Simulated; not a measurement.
# YC2 (CaC2 type): how the settings move a calculation

How sensitive is a calculation of YC2 (CaC2 type) to its settings? A reference run comes first, then three runs with altered input.

Program: an electronic-structure code. Level of theory: reference: DFT PBE, scalar-relativistic, plane waves, PAW. These are calculated values, not measurements.

1 further run of the same task is left out (set aside as unsound or not needed). Runs told in other sessions of the task aren't counted.

## 1. The structure to begin with

The structure is tetragonal, space group I4/mmm (No. 139). The conventional cell has a = 3.709 Å, b = 3.709 Å, c = 6.083 Å, α = 90.00°, β = 90.00°, γ = 90.00°. Y (site symmetry 4/mmm) has 10 C at 2.47 to 2.68 Å in its first shell of neighbours. C (site symmetry 4mm) is surrounded by 1 C at 1.14 Å.

As a file:

```
CELL_PARAMETERS angstrom
-1.85441 1.85441 3.04142
1.85441 -1.85441 3.04142
1.85441 1.85441 -3.04142
ATOMIC_POSITIONS crystal
Y 0.00000 0.00000 0.00000
C 0.40600 0.40600 0.00000
C 0.59400 0.59400 0.00000
```

## 2. Reference

Input file input.yaml:

```yaml
crystal:
  lattice:
    - [-1.8544066573, 1.8544066573, 3.0414176026]
    - [1.8544066573, -1.8544066573, 3.0414176026]
    - [1.8544066573, 1.8544066573, -3.0414176026]
  atoms:
    - { symbol: "Y", position: [0.0, 0.0, 0.0] }
    - { symbol: C, position: [0.406, 0.406, 0.0] }
    - { symbol: C, position: [0.594, 0.594, 0.0] }
basis:
  ecutwfc: 420
  ecutrho_ratio: 4
kpoints:
  mp_grid: { grid: [8, 8, 8] }
hamiltonian:
  xc: pbe
scf:
  occupations: { method: gaussian, width: 0.05 }
output:
  forces: true
  stress: true
  eigenvalues: true
relax:
  f_tol: 0.015
  max_steps: 40
  cell: { stress_tol: 0.15, fix: [volume] }
```

Command:

```
$ dft run input.yaml --threads 4 --pin off --max-ram 8192MiB --backend cpu --events-out ev --progress --plain --runs-dir out
```

The main lines of its log:

```text
[...]
Basis set: ecut = 420 eV, 815 PW (Γ), exchange–correlation on 54×54×54 points (8 copies of the dense FFT grid, shifted against one another)
[...]
k-points: 59 of 512
[...]
SCF iter   1: F=—  HF=-4350.202075 eV  |F-HF|=—  |Δ(HF+E_count)|=         —  Δρ=2.25e-3  dr2=2.24e-3  ethr=1.77e-3  ⟨swp⟩=5.7  Hψ=4208  notcnv=0
preconditioner: auto → Kerker (q_TF=auto, 2.392 Å⁻¹)  [metal: Δε(μ)=0.031 eV  Ē_g=15.813 eV  σ=0.050 eV  W_gap=0.32  n_scr=10 (ndim 8)  ℏωp=23.7 eV  f_vac=0.000  D(μ)=0.94/eV (n_scr^D=8)]
SCF iter   2: F=—  HF=-4350.205097 eV  |F-HF|=—  |Δ(HF+E_count)|=   3.02e-3  Δρ=1.34e-3  dr2=7.97e-4  ethr=1.18e-5  ⟨swp⟩=2.4  Hψ=1720  notcnv=0
[...]
relax step   1: F+E_penalty+E_count = -4350.20648581 eV  Δ(F+E_penalty+E_count) = +0.000e0 eV  max|allowed force component| = 1.489e1 eV/Å  Δτ_max = 0.0000 Å  P = +20.462 GPa  Ω = 41.836 Å³  fix = [volume]  reactions: volume +20.462 GPa  (6 SCF iters, dr2 thre
[...]
relax step   2: F+E_penalty+E_count = -4351.17276388 eV  Δ(F+E_penalty+E_count) = -9.663e-1 eV  max|allowed force component| = 1.927e0 eV/Å  Δτ_max = 0.0529 Å  P = +2.809 GPa  Ω = 41.836 Å³  fix = [volume]  reactions: volume +2.809 GPa  (6 SCF iters, dr2 thres
[...]
relax step   3: F+E_penalty+E_count = -4351.19715902 eV  Δ(F+E_penalty+E_count) = -2.440e-2 eV  max|allowed force component| = 6.644e-1 eV/Å  Δτ_max = 0.0091 Å  P = +1.081 GPa  Ω = 41.836 Å³  energy of the carried Pulay correction = +2.329e-17 eV  fix = [volum
[...]
relax step   4: F+E_penalty+E_count = -4351.20084270 eV  Δ(F+E_penalty+E_count) = -3.684e-3 eV  max|allowed force component| = 1.769e-2 eV/Å  Δτ_max = 0.0052 Å  P = +0.179 GPa  Ω = 41.836 Å³  energy of the carried Pulay correction = -1.164e-17 eV  fix = [volum
[...]
relax step   5: F+E_penalty+E_count = -4351.20084557 eV  Δ(F+E_penalty+E_count) = -2.873e-6 eV  max|allowed force component| = 8.989e-3 eV/Å  Δτ_max = 0.0001 Å  P = +0.169 GPa  Ω = 41.836 Å³  energy of the carried Pulay correction = +2.329e-17 eV  fix = [volum
Basis set: ecut = 420 eV, 815 PW (Γ), exchange–correlation on 60×60×60 points (8 copies of the dense FFT grid, shifted against one another)
[...]
SCF iter   3: F=—  HF=-4351.200835 eV  |F-HF|=—  |Δ(HF+E_count)|=   2.96e-7  Δρ=1.06e-6  dr2=4.29e-10  ethr=2.43e-10  ⟨swp⟩=2.0  Hψ=1155  notcnv=0
SCF iter   4: F=-4351.200835 eV  HF=-4351.200835 eV  |F-HF|=4.55e-12  |Δ(HF+E_count)|=  1.11e-10  Δρ=5.00e-7  dr2=1.32e-10  ethr=1.42e-12  ⟨swp⟩=5.3  Hψ=3099  notcnv=0
[...]
relax step   6: F+E_penalty+E_count = -4351.20083548 eV  Δ(F+E_penalty+E_count) = +1.009e-5 eV  max|allowed force component| = 7.509e-3 eV/Å  Δτ_max = 0.0000 Å  P = +0.130 GPa  Ω = 41.836 Å³  fix = [volume]  reactions: volume +0.130 GPa  stress off target by 4
[...]
SCF converged after 4 iterations
Free energy (F): -4351.200835 eV
[...]
E sigma→0 (E₀):  -4351.200015 eV
[...]
Fermi energy:    10.887735 eV
[...]
  P = ⅓ Tr σ = 0.1295 GPa (1.295 kbar)
[...]
--- Relaxed structure (5 steps of the walk, 5 accepted, 1 SCFs on fresh bases) ---
[...]
```

It took 4.3 s on 4 threads of Arm Neoverse V1, shared host; peak memory 0.36 GiB.

## 3. Changing settings: dispersion d3bj

Input file input.yaml:

```yaml
crystal:
  lattice:
    - [-1.83839748038, 1.83839748038, 3.094618933978]
    - [1.83839748038, -1.83839748038, 3.094618933978]
    - [1.83839748038, 1.83839748038, -3.094618933978]
  atoms:
    - { symbol: "Y", position: [-7.60489001135e-19, -7.60489001135e-19, -2.00140971366e-35] }
    - { symbol: C, position: [0.3949246873029, 0.3949246873029, 3.181818976188e-35] }
    - { symbol: C, position: [0.6050753126971, 0.6050753126971, 7.424237909793e-35] }
basis:
  ecutwfc: 420
  ecutrho_ratio: 4
kpoints:
  mp_grid: { grid: [8, 8, 8] }
hamiltonian:
  xc: pbe
  dispersion: d3bj
scf:
  occupations: { method: gaussian, width: 0.05 }
output:
  forces: true
  stress: true
  write_density: true
  write_potential: true
  elf: true
  volumetric_format: npy
```

Command:

```
$ dft run input.yaml --threads 4 --pin off --max-ram 8192MiB --backend cpu --events-out ev --progress --plain --runs-dir out
```

The log of the run (excerpt; [...] marks lines left out):

```text
Warning: RAYON_NUM_THREADS=4 ignored (pool sized by the plan → 4); use --threads N
[...]
Pseudopotentials: kind: paw
Pseudopotential: Y, paw, valence charge 11, recommended cutoff 420 eV (normal), Y.paw
Pseudopotential: C, paw, valence charge 4, recommended cutoff 420 eV (normal), C.paw
Functional definition: PBE
[...]
Crystal: 3 atoms, lattice volume = 41.836 Å³
Basis set: ecut = 420 eV, 815 PW (Γ), exchange–correlation on 60×60×60 points (8 copies of the dense FFT grid, shifted against one another)
Bands: 14, of which v1, the nominal top of the filled ones, is band 10 counted from 1 (9 counted from 0)
Symmetry: 16 space group operations
Space group: I4/mmm (ITA 139), of the structure as read, at distance tolerance 3.5e-5 Å
k-points: 59 of 512
[...]
SCF iter   1: F=—  HF=-4351.898892 eV  |F-HF|=—  |Δ(HF+E_count)|=         —  Δρ=1.35e-3  dr2=4.83e-4  ethr=1.77e-3  ⟨swp⟩=5.9  Hψ=4191  notcnv=0
[...]
SCF iter   6: F=-4351.900970 eV  HF=-4351.900970 eV  |F-HF|=1.82e-12  |Δ(HF+E_count)|=   1.46e-8  Δρ=1.76e-6  dr2=1.63e-9  ethr=6.39e-11  ⟨swp⟩=7.0  Hψ=4727  notcnv=0
[...]
SCF converged after 6 iterations
Free energy (F): -4351.900970 eV
[...]
E sigma→0 (E₀):  -4351.900150 eV
Entropy (-TS):   -0.001640 eV (-0.547 meV/atom)
Fermi energy:    10.887729 eV
[...]
--- Forces (eV/Å), atoms counted from 1 ---
  atom   1  Y      0.00000000     0.00000000    -0.00000000
  atom   2  C     -0.00000000     0.00000000    -0.01179615
  atom   3  C      0.00000000     0.00000000     0.01179615
[...]
--- Stress (GPa, compression-positive) ---
       -2.552492       0.000000       0.000000
        0.000000      -2.552492      -0.000000
        0.000000       0.000000      -2.627254
  P = ⅓ Tr σ = -2.5774 GPa (-25.774 kbar)
--- Band table (eV; the first three rows and the last of 59) ---
  k-point 0: bands = ["-31.7474", "-11.7238", "-11.7238", "-11.5266", "-4.6585", "5.1508", "6.0582", "7.6427", "7.6427", "10.4003", "10.4003", "11.3768", "13.3951", "13.8511"]
[...]
```

It took 1.2 s on 4 threads of Arm Neoverse V1, shared host; peak memory 0.34 GiB.

The energy moves by -233.4 meV/atom, nearly all of it the dispersion term itself (-233.4 meV/atom); that offset belongs to the model and is no gain or loss of stability; the pressure goes from 0.1 to -2.6 GPa.

## 4. Changing settings: ecutwfc 500 eV, mp_grid.shift [0.5, 0.5, 0.5], hubbard.sites [{species: Y, l: d, u_eff: 6.0}], hubbard.double_counting fll

Input file input.yaml:

```yaml
crystal:
  lattice:
    - [-1.83839748038, 1.83839748038, 3.094618933978]
    - [1.83839748038, -1.83839748038, 3.094618933978]
    - [1.83839748038, 1.83839748038, -3.094618933978]
  atoms:
    - { symbol: "Y", position: [-7.60489001135e-19, -7.60489001135e-19, -2.00140971366e-35] }
    - { symbol: C, position: [0.3949246873029, 0.3949246873029, 3.181818976188e-35] }
    - { symbol: C, position: [0.6050753126971, 0.6050753126971, 7.424237909793e-35] }
basis:
  ecutwfc: "500 eV"
  ecutrho_ratio: 4
kpoints:
  mp_grid: { grid: [8, 8, 8], shift: [0.5, 0.5, 0.5] }
hamiltonian:
  xc: pbe
  hubbard: { sites: [{ species: "Y", l: d, u_eff: 6.0 }], double_counting: fll }
scf:
  occupations: { method: gaussian, width: 0.05 }
output:
  forces: true
  stress: true
  write_density: true
  write_potential: true
  elf: true
  volumetric_format: npy
```

Command:

```
$ dft run input.yaml --threads 4 --pin off --max-ram 8192MiB --backend cpu --events-out ev --progress --plain --runs-dir out
```

The log of the run (excerpt; [...] marks lines left out):

```text
Warning: RAYON_NUM_THREADS=4 ignored (pool sized by the plan → 4); use --threads N
Y: projections on atomic orbitals take those of the free atom [Ar 3d10] 4s2 4p6 4d1 5s2, of charge +0.00 (hamiltonian.pseudopotentials.projection_atoms); the dataset's partial waves leave at most 3.7e-6 of an orbital's norm unspanned inside its sphere
C: projections on atomic orbitals take those of the free atom [He] 2s2 2p2, of charge +0.00 (hamiltonian.pseudopotentials.projection_atoms); the dataset's partial waves leave at most 3.7e-9 of an orbital's norm unspanned inside its sphere
[...]
[... 4 set-up lines as earlier in the session ...]
[...]
Crystal: 3 atoms, lattice volume = 41.836 Å³
[...]
SCF iter   7: F=-4346.998727 eV  HF=-4346.998727 eV  |F-HF|=8.18e-9  |Δ(HF+E_count)|=   2.62e-7  Δρ=6.21e-6  dr2=2.13e-8  ethr=5.26e-10  ⟨swp⟩=12.8  Hψ=6045  notcnv=0
[...]
SCF converged after 7 iterations
Free energy (F): -4346.998727 eV
[...]
E sigma→0 (E₀):  -4346.998442 eV
Entropy (-TS):   -0.000570 eV (-0.190 meV/atom)
Fermi energy:    12.077266 eV
[...]
--- Forces (eV/Å), atoms counted from 1 ---
  atom   1  Y      0.00000000     0.00000000    -0.00000000
  atom   2  C     -0.00000000    -0.00000000    -0.21789495
  atom   3  C     -0.00000000    -0.00000000     0.21789495
[...]
--- Stress (GPa, compression-positive) ---
        7.124287       0.000000       0.000000
        0.000000       7.124287      -0.000000
        0.000000      -0.000000       7.020060
  P = ⅓ Tr σ = 7.0895 GPa (70.895 kbar)
--- Band table (eV; the first three rows and the last of 56) ---
  k-point 0: bands = ["-32.3771", "-12.3891", "-12.3486", "-12.0925", "-3.9210", "5.2542", "6.7349", "7.5894", "7.8992", "11.2667", "12.3931", "14.4030", "14.9110", "16.5887"]
[...]
Occupation matrices written to <dir>
```

It took 1.8 s on 4 threads of Arm Neoverse V1, shared host; peak memory 0.39 GiB.

Changing the cutoff, k-point mesh, Hubbard U and double counting of the Hubbard term moves the energy by +1.40 eV/atom, and the pressure goes from 0.1 to 7.1 GPa and the largest force goes from 0.01 to 0.22 eV/Å. The U term adds an energy of its own, so the shift says nothing about which run is better.

## 5. Changing settings: mp_grid.grid [3, 3, 3]

Input file input.yaml:

```yaml
crystal:
  lattice:
    - [-1.83839748038, 1.83839748038, 3.094618933978]
    - [1.83839748038, -1.83839748038, 3.094618933978]
    - [1.83839748038, 1.83839748038, -3.094618933978]
  atoms:
    - { symbol: "Y", position: [-7.60489001135e-19, -7.60489001135e-19, -2.00140971366e-35] }
    - { symbol: C, position: [0.3949246873029, 0.3949246873029, 3.181818976188e-35] }
    - { symbol: C, position: [0.6050753126971, 0.6050753126971, 7.424237909793e-35] }
basis:
  ecutwfc: 420
  ecutrho_ratio: 4
kpoints:
  mp_grid: { grid: [3, 3, 3] }
hamiltonian:
  xc: pbe
scf:
  occupations: { method: gaussian, width: 0.05 }
output:
  forces: true
  stress: true
  write_density: true
  write_potential: true
  elf: true
  volumetric_format: npy
```

Command:

```
$ dft run input.yaml --threads 4 --pin off --max-ram 8192MiB --backend cpu --events-out ev --progress --plain --runs-dir out
```

The log of the run (excerpt; [...] marks lines left out):

```text
Warning: RAYON_NUM_THREADS=4 ignored (pool sized by the plan → 4); use --threads N
[...]
[... 4 set-up lines as earlier in the session ...]
[...]
Crystal: 3 atoms, lattice volume = 41.836 Å³
Basis set: ecut = 420 eV, 815 PW (Γ), exchange–correlation on 60×60×60 points (8 copies of the dense FFT grid, shifted against one another)
Bands: 14, of which v1, the nominal top of the filled ones, is band 10 counted from 1 (9 counted from 0)
[... 2 set-up lines as earlier in the session ...]
k-points: 6 of 27
[...]
SCF iter   1: F=—  HF=-4351.133481 eV  |F-HF|=—  |Δ(HF+E_count)|=         —  Δρ=3.08e-3  dr2=4.44e-3  ethr=1.77e-3  ⟨swp⟩=5.7  Hψ=426  notcnv=0
[...]
SCF iter   6: F=-4351.134868 eV  HF=-4351.134868 eV  |F-HF|=1.73e-10  |Δ(HF+E_count)|=   1.04e-8  Δρ=2.13e-6  dr2=1.16e-9  ethr=1.40e-10  ⟨swp⟩=7.0  Hψ=497  notcnv=0
[...]
SCF converged after 6 iterations
Free energy (F): -4351.134868 eV
[...]
E sigma→0 (E₀):  -4351.131159 eV
Entropy (-TS):   -0.007417 eV (-2.472 meV/atom)
Fermi energy:    10.882609 eV
[...]
--- Forces (eV/Å), atoms counted from 1 ---
  atom   1  Y      0.00000000     0.00000000     0.00000000
  atom   2  C     -0.00000000     0.00000000     0.17193279
  atom   3  C      0.00000000    -0.00000000    -0.17193279
[...]
--- Stress (GPa, compression-positive) ---
        0.714828      -0.000000       0.000000
       -0.000000       0.714828      -0.000000
        0.000000       0.000000      -1.237491
  P = ⅓ Tr σ = 0.0641 GPa (0.641 kbar)
--- Band table (eV; the first three rows and the last of 6) ---
  k-point 0: bands = ["-31.7006", "-11.6668", "-11.6668", "-11.5119", "-4.6852", "5.1111", "6.0067", "7.6185", "7.6185", "10.3859", "10.3859", "11.3984", "13.3956", "13.8957"]
[...]
```

Run time: 0.44 s. Hardware: 4 threads of Arm Neoverse V1, shared host; peak memory 0.28 GiB.

Changing the k-point mesh moves the energy by +22.0 meV/atom, and the largest force goes from 0.01 to 0.17 eV/Å. Sampling errors of the energy have no fixed sign. These settings are too coarse to quote as the system's properties.

## 6. All runs together

| run | ending | energy change | pressure (GPa) | gap (eV) | force (eV/Å) | cycles | time |
| --- | --- | --- | --- | --- | --- | --- | --- |
| reference | converged | 0 | 0.1 | 0.00 | 0.01 | - | 4.3 s |
| 1: dispersion d3bj | converged | -233.4 meV/atom (offset of the dispersion model) | -2.6 | 0.00 | 0.01 | 6 | 1.2 s |
| 2: ecutwfc 500 eV, mp_grid.shift [0.5, 0.5, 0.5], hubbard.sites [{species: Y, l: d, u_eff: 6.0}], hubbard.double_counting fll | converged | +1.40 eV/atom (Hubbard term changed: no physical gain or loss) | 7.1 | 0.00 | 0.22 | 7 | 1.8 s |
| 3: mp_grid.grid [3, 3, 3] | converged | +22.0 meV/atom | 0.1 | 0.00 | 0.17 | 6 | 0.44 s |

Times don't compare one to one where runs were asked for different outputs or read a saved state (see the inputs); cycles may leave out searches for a lower state.

**Reading.** «mp_grid.grid [3, 3, 3]» moves the energy by +22.0 meV/atom. A changed U is a change of model: its shifts are not errors of convergence.
